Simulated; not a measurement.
# HfO2: what a guessed cell relaxes into, part 3 of 3

Aim: relax a trial structure of HfO2 and see where it ends.

DFT PBE, scalar-relativistic, plane waves, PAW.

## 4. Another rough relaxation

The end of the coarse run is made exact in the group found at a tolerance of 0.06 Å and reduced to its primitive cell.

Contents of input.yaml:

```yaml
crystal:
  lattice:
    - [3.9504507998, 2.2807938327, 2.3183042238]
    - [-3.9504507998, 2.2807938327, 2.3183042238]
    - [0.0, -4.5615876654, 2.3183042238]
  atoms:
    - { symbol: Hf, position: [0.5, 0.5, 0.0] }
    - { symbol: Hf, position: [0.0, 0.5, 0.5] }
    - { symbol: Hf, position: [0.5, 0.0, 0.5] }
    - { symbol: O, position: [0.2301431635, 0.6273697943, 0.2301431635] }
    - { symbol: O, position: [0.2301431635, 0.2301431635, 0.6273697943] }
    - { symbol: O, position: [0.6273697943, 0.2301431635, 0.2301431635] }
    - { symbol: O, position: [0.7698568365, 0.3726302057, 0.7698568365] }
    - { symbol: O, position: [0.3726302057, 0.7698568365, 0.7698568365] }
    - { symbol: O, position: [0.7698568365, 0.7698568365, 0.3726302057] }
basis:
  ecutwfc: 420
kpoints:
  mp_grid: { grid: [6, 6, 6] }
hamiltonian:
  xc: pbe
scf:
  occupations: { method: gaussian, width: 0.1 }
  lower_state_search: "off"
output:
  forces: true
  stress: true
  eigenvalues: true
relax:
  adjacent_minimum: "off"
  f_tol: 0.04
  max_steps: 70
  cell: { stress_tol: 0.4 }
```

The run is started by

```bash
$ dft run input.yaml --threads 1 --pin off --max-ram 2560MiB --backend cpu --events-out ev --progress --plain --runs-dir out
```

Log, cut to the lines that bear on the results:

```text
[...]
relax step   2: F+E_penalty+E_count = -50582.41725114 eV  Δ(F+E_penalty+E_count) = -3.238e-9 eV  max|allowed force component| = 1.437e-3 eV/Å  Δτ_max = 0.0000 Å  P = -0.026 GPa  Ω = 125.330 Å³  stress off target by 2.89e-2 GPa  SCF on the basis re-selected at this cell (its energy is not [...]
SCF converged after 4 iterations
Free energy (F): -50582.417251 eV
[...]
E sigma→0 (E₀):  -50582.417251 eV
[...]
    - { symbol: O, position: [0.2301431634999999, 0.6273697942999998, 0.23014316349999991] }
    - { symbol: O, position: [0.23014316349999994, 0.23014316349999994, 0.6273697942999998] }
    - { symbol: O, position: [0.6273697942999998, 0.2301431634999999, 0.23014316349999991] }
    - { symbol: O, position: [0.7698568365, 0.37263020569999994, 0.7698568364999999] }
    - { symbol: O, position: [0.37263020569999994, 0.7698568365, 0.7698568364999999] }
    - { symbol: O, position: [0.7698568364999999, 0.7698568364999999, 0.3726302057] }
```

It took 30 s on 1 thread of Arm Neoverse V2, shared host; peak memory 0.56 GiB.

## 5. Final relaxation

The end of the coarse run is made exact in the group found at a tolerance of 0.06 Å and reduced to its primitive cell.

Edit input.yaml of step 4 so:

```diff
@@ -22,4 +22,3 @@
 scf:
-  occupations: { method: gaussian, width: 0.1 }
-  lower_state_search: "off"
+  occupations: { method: gaussian, width: 0.02 }
 output:
@@ -30,4 +29,4 @@
   adjacent_minimum: "off"
-  f_tol: 0.04
-  max_steps: 70
-  cell: { stress_tol: 0.4 }
+  f_tol: 0.01
+  max_steps: 80
+  cell: { stress_tol: 0.05 }
```

The run is started by

```bash
$ dft run input.yaml --threads 1 --pin off --max-ram 2560MiB --backend cpu --events-out ev --progress --plain --runs-dir out
```

Log, cut to the lines that bear on the results:

```text
Warning: RAYON_NUM_THREADS=1 ignored (pool sized by the plan → 1); use --threads N
[...]
[... 4 set-up lines as earlier in the session ...]
[...]
Crystal: 9 atoms, lattice volume = 125.330 Å³
[...]
    - { symbol: O, position: [0.2301431634999999, 0.6273697942999998, 0.23014316349999991] }
    - { symbol: O, position: [0.23014316349999994, 0.23014316349999994, 0.6273697942999998] }
    - { symbol: O, position: [0.6273697942999998, 0.2301431634999999, 0.23014316349999991] }
    - { symbol: O, position: [0.7698568365, 0.37263020569999994, 0.7698568364999999] }
    - { symbol: O, position: [0.37263020569999994, 0.7698568365, 0.7698568364999999] }
    - { symbol: O, position: [0.7698568364999999, 0.7698568364999999, 0.3726302057] }
```

Wall time 32 s (1 thread of Arm Neoverse V2, shared host); peak memory 0.56 GiB.

The steps of the relaxation:

```
step  E - E(step 1) (eV/cell)  largest force component (eV/Å)  pressure (GPa)  volume (Å³)
   1                   0.0000                          0.0015           -0.03       125.33
   2                   0.0000                          0.0014           -0.03       125.33
```

Step 1 is the start. Step 2 repeats the geometry before it on a plane-wave basis chosen anew for that cell, so its energy need not be comparable with the rows above.

Lengths and angles in the start's conventional setting:

|  | before | after | change |
| --- | --- | --- | --- |
| a (Å) | 7.901 | 7.901 | 0.0 % |
| b (Å) | 7.901 | 7.901 | 0.0 % |
| c (Å) | 6.955 | 6.955 | 0.0 % |
| volume (Å³/atom) | 13.93 | 13.93 | 0.0 % |
| shortest distance (Å) | 2.096 | 2.096 | 0.0 % |
| space group (0.01 Å) | R-3m | R-3m | same |

Forces and stress were held to the start's 12 operations: a distortion of lower symmetry was not tested.

## 6. Summary of results

The summary covers parts 1 to 3. Changes of volume or cell count from the first structure of part 1.

| quantity | value |
| --- | --- |
| symmetry at the end (tolerance 0.02 Å) | space group R-3m (No. 166) |
| conventional cell | a = 7.901 Å, b = 7.901 Å, c = 6.955 Å, α = 90.00°, β = 90.00°, γ = 120.00° |
| volume | 13.93 Å³/atom |
| energy over the elements (uncorrected; H, N, O, F and Cl as molecules) | -3.17 eV/atom |
| gap on the mesh | 1.93 eV |

What this shows: The space group R-3m (No. 166) is kept, and the volume per atom shrinks by 30.1 % from the first guess. A negative formation energy is needed for stability but isn't enough; other structures and compounds were not set against it here. No finished test with a distortion of lower symmetry is shown, so the end may be a saddle point. Spin-orbit coupling is left out, which matters for the bands of Hf.
